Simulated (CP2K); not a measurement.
# AM1 run of SnH3O (SMILES [O][SnH3]), part 2 of 2

CP2K 2026.2. The steps go on from the part before.

### Step 3. The distorted shape

Contents of qs.inp:

```
&global
   project_name qs
   run_type ENERGY
   print_level MEDIUM
&end global

&force_eval
   method QS
   &dft
      charge 0
      multiplicity 2
      lsd T
      &qs
         method AM1
         eps_default 1.0E-10
         &se
            &coulomb
               cutoff [angstrom] 50
               rc_range [angstrom] 0
            &end coulomb
            &exchange
               cutoff [angstrom] 50
               rc_range [angstrom] 0
            &end exchange
         &end se
      &end qs
      &poisson
         periodic NONE
         poisson_solver ANALYTIC
      &end poisson
      # self-consistent field
      &scf
         scf_guess ATOMIC
         eps_scf 1.0E-07
         max_scf 150
         added_mos 2
         &diagonalization
            algorithm STANDARD
         &end diagonalization
         &mixing
            method DIRECT_P_MIXING
            alpha 0.4
         &end mixing
      &end scf
      &print
         &moments
            periodic F
            reference COM
            max_moment 1
         &end moments
         &mo ON
            energies T
            occupation_numbers T
            ndigits 6
            &each
               qs_scf 0
            &end each
            add_last NUMERIC
         &end mo
         &hirshfeld OFF
         &end hirshfeld
      &end print
   &end dft
   # structure
   &subsys
      # vacuum box
      &cell
         abc [angstrom] 14.5 14.7 14.8
         periodic NONE
      &end cell
      &coord
         UNIT bohr
         O     -1.4007311     0.9503678     3.3160461
         Sn    -0.1544379     0.6238421     0.1647010
         H     -2.1213782     1.7471709    -2.0639097
         H      0.5692989    -3.0375647    -0.6887485
         H      2.6247257     2.1572792    -0.1591036
      &end coord
      &topology
         &center_coordinates
         &end center_coordinates
      &end topology
   &end subsys
&end force_eval
```

Launch:

```sh
OMP_NUM_THREADS=1 cp2k.psmp -i qs.inp -o qs.out
```

Standard output:

```text
CP2K| version string:                                       CP2K version 2026.2
 CP2K| Input file name                                                    qs.inp

 GLOBAL| Basis set file name                                           BASIS_SET
 GLOBAL| Potential file name                                           POTENTIAL
 GLOBAL| Coordinate file name                                      __STD_INPUT__
 GLOBAL| Method name                                                        CP2K
 GLOBAL| Project name                                                         qs
 GLOBAL| Run type                                                         ENERGY
 GLOBAL| FFT library                                                       FFTW3
 GLOBAL| Diagonalization library                                       ScaLAPACK
 GLOBAL| Global print level                                               MEDIUM
 GLOBAL| Total number of message passing processes                             1
 GLOBAL| Number of threads for this process                                    1
 GLOBAL| CPU model name                                                  UNKNOWN

 CELL| Volume [angstrom^3]:                                          3154.620000
 CELL| Vector a [angstrom]:      14.500     0.000     0.000   |a| =    14.500000
 CELL| Vector b [angstrom]:       0.000    14.700     0.000   |b| =    14.700000
 CELL| Vector c [angstrom]:       0.000     0.000    14.800   |c| =    14.800000
 CELL| Angle (b,c), alpha [degree]:                                    90.000000
 CELL| Angle (a,c), beta  [degree]:                                    90.000000
 CELL| Angle (a,b), gamma [degree]:                                    90.000000
 CELL| Numerically orthorhombic:                                             YES
 CELL| Periodicity                                                          NONE

 GENERATE|  Preliminary Number of Bonds generated:                             0
 GENERATE|  Achieved consistency in connectivity generation.

                                   2008 - 2015

 SEMIEMPIRICAL|                             Coulomb Integral cutoff/taper values
 SEMIEMPIRICAL| Cutoff [a.u.]                                             94.486
 SEMIEMPIRICAL| Taper  [a.u.]                                             94.486
 SEMIEMPIRICAL| Range  [a.u.]                                              0.000

 SEMIEMPIRICAL|                            Exchange Integral cutoff/taper values
 SEMIEMPIRICAL| Cutoff [a.u.]                                             94.486
 SEMIEMPIRICAL| Taper  [a.u.]                                             94.486
 SEMIEMPIRICAL| Range  [a.u.]                                              0.000

 ATOMIC KIND INFORMATION

  1. Atomic kind: O                                     Number of atoms:       1

     Orbital Basis Set                                             Oxygen_STO-6G

       Number of orbital shell sets:                                           2
       Number of orbital shells:                                               2
       Number of primitive Cartesian functions:                               12
       Number of Cartesian basis functions:                                    4
       Number of spherical basis functions:                                    4
       Norm type:                                                              2

     AE Potential information for                                         Oxygen
       Gaussian exponent of the core charge distribution:               3.753049
       Electronic configuration (s p d ...):                       2   4   0   0

  2. Atomic kind: Sn                                    Number of atoms:       1

     Orbital Basis Set                                                Tin_STO-6G

       Number of orbital shell sets:                                           2
       Number of orbital shells:                                               2
       Number of primitive Cartesian functions:                               12
       Number of Cartesian basis functions:                                    4
       Number of spherical basis functions:                                    4
       Norm type:                                                              2

     AE Potential information for                                            Tin
       Gaussian exponent of the core charge distribution:               1.005986
       Electronic configuration (s p d ...):                       2   2   0   0

  3. Atomic kind: H                                     Number of atoms:       3

     Orbital Basis Set                                           Hydrogen_STO-6G

       Number of orbital shell sets:                                           1
       Number of orbital shells:                                               1
       Number of primitive Cartesian functions:                                6
       Number of Cartesian basis functions:                                    1
       Number of spherical basis functions:                                    1
       Norm type:                                                              2

     AE Potential information for                                       Hydrogen
       Gaussian exponent of the core charge distribution:              12.500000
       Electronic configuration (s p d ...):                       1   0   0   0

 MOLECULE KIND INFORMATION

 All atoms are their own molecule, skipping detailed information

 TOTAL NUMBERS AND MAXIMUM NUMBERS

[... 68 lines left out ...]
  Step     Update method      Time    Convergence         Total energy    Change
[... 75 lines left out ...]
  *** SCF run converged in    77 steps ***

  Core-core repulsion energy [eV]:                            343.89931157407636
  Core Hamiltonian energy [eV]:                              -701.91470050216424
  Two-electron integral energy [eV]:                         -162.60010973688273
  Electronic energy [eV]:                                    -783.21475537060564

  Total energy [eV]:                                         -439.31544379652928

  Atomic reference energy [eV]:                               443.46923469800748
  Heat of formation [kcal/mol]:                                95.78870135656673

 MO| ALPHA EIGENVALUES AND OCCUPATION NUMBERS
 MO|
 MO|  Index      Eigenvalue [a.u.]        Eigenvalue [eV]             Occupation
 MO|      1              -1.301180             -35.406911               1.000000
 MO|      2              -0.596475             -16.230898               1.000000
 MO|      3              -0.557380             -15.167076               1.000000
[... 5 lines of this table left out ...]
 MO|      9               0.034980               0.951857               0.000000
 MO| Sum:                                                               7.000000
 MO| E(Fermi):           -0.412969 a.u.        -11.237467 eV
 MO| Band gap:            0.386124 a.u.         10.506970 eV

 MO| BETA EIGENVALUES AND OCCUPATION NUMBERS
 MO|
 MO|  Index      Eigenvalue [a.u.]        Eigenvalue [eV]             Occupation
 MO|      1              -1.175098             -31.976032               1.000000
 MO|      2              -0.593272             -16.143754               1.000000
 MO|      3              -0.503819             -13.709619               1.000000
[... 4 lines of this table left out ...]
 MO|      8              -0.009516              -0.258934               0.000000
 MO| Sum:                                                               6.000000
 MO| E(Fermi):           -0.400561 a.u.        -10.899825 eV
 MO| Band gap:            0.352771 a.u.          9.599388 eV

 POPULATION ANALYSIS

 # Atom  Element  Kind  Atomic population (alpha,beta)   Net charge  Spin moment
      1     O        1           3.685269     2.742743    -0.428012     0.942526
      2     Sn       2           1.365822     1.801495     0.832683    -0.435672
      3     H        3           0.600446     0.574878    -0.175325     0.025568
      4     H        3           0.744434     0.308413    -0.052847     0.436021
      5     H        3           0.604029     0.572471    -0.176500     0.031558
 # Total charge and spin         7.000000     6.000000    -0.000000

 SE_DIPOLE| Dipole type                                             non-periodic
 SE_DIPOLE| Moment [a.u.]          -0.27491248       0.28681189       0.69874666
 SE_DIPOLE| Moment [Debye]         -0.69875776       0.72900304       1.77603669
 SE_DIPOLE| Derivative [a.u.]       0.00000000       0.00000000       0.00000000

 ENERGY| Total FORCE_EVAL ( QS ) energy [hartree]            -16.144546198472035

 MEMORY| Estimated peak process memory [MiB]                                 138

 -------------------------------------------------------------------------------
 ----                             MULTIGRID INFO                            ----
 -------------------------------------------------------------------------------
 total grid count     :           930              cutoff [a.u.]            1.00

 -------------------------------------------------------------------------------
 -                                                                             -
 -                                T I M I N G                                  -
 -                                                                             -
 -------------------------------------------------------------------------------
 SUBROUTINE                       CALLS  ASD         SELF TIME        TOTAL TIME
                                MAXIMUM       AVERAGE  MAXIMUM  AVERAGE  MAXIMUM
 CP2K                                 1  1.0    0.004    0.004    0.222    0.222
 qs_energies                          1  2.0    0.000    0.000    0.212    0.212
 scf_env_do_scf                       1  3.0    0.000    0.000    0.210    0.210
 scf_env_do_scf_inner_loop           77  4.0    0.004    0.004    0.210    0.210
 qs_scf_new_mos                      77  5.0    0.001    0.001    0.156    0.156
 calculate_dm_sparse                154  6.0    0.001    0.001    0.108    0.108
 cp_dbcsr_plus_fm_fm_t              154  7.0    0.002    0.002    0.107    0.107
 dbcsr_multiply_generic             154  8.0    0.005    0.005    0.080    0.080
 make_m2s                           308  9.0    0.003    0.003    0.044    0.044
 qs_ks_update_qs_env                 77  5.0    0.000    0.000    0.041    0.041
 rebuild_ks_matrix                   77  6.0    0.000    0.000    0.039    0.039
 build_se_fock_matrix                77  7.0    0.001    0.001    0.038    0.038
 build_fock_matrix_coulomb           77  8.0    0.004    0.004    0.032    0.032
 dbcsr_finalize                    2637 10.3    0.008    0.008    0.028    0.028
 dbcsr_complete_redistribute        462  8.3    0.010    0.010    0.023    0.023
 -------------------------------------------------------------------------------

 -------------------------------------------------------------------------------
```

It took 0.61 s on 1 thread of Arm Neoverse N1, shared host; peak memory 0.13 GiB.

### Step 4. Outcome

This closing draws on all 2 parts.

Level: AM1.

```
                                                          quantity          value
                                         first shape: total energy   -16.16820 Eh
                                        first shape: dipole moment         1.71 D
                   first shape: HOMO energy (highest over α and β)      -10.99 eV
                    first shape: LUMO energy (lowest over α and β)       -1.32 eV
                                    first shape: heat of formation  80.9 kcal/mol
                                     distorted shape: total energy   -16.14455 Eh
                                    distorted shape: dipole moment         2.04 D
               distorted shape: HOMO energy (highest over α and β)      -10.90 eV
                distorted shape: LUMO energy (lowest over α and β)       -1.30 eV
                                distorted shape: heat of formation  95.8 kcal/mol
energy change with the Sn2–H4 bond stretched from 1.688 to 2.026 Å       0.644 eV
```

In words: With the Sn2–H4 bond stretched from 1.688 to 2.026 Å the energy rises by 0.64 eV (62.1 kJ/mol). The first shape isn't relaxed at this level, so the change isn't measured from a minimum.
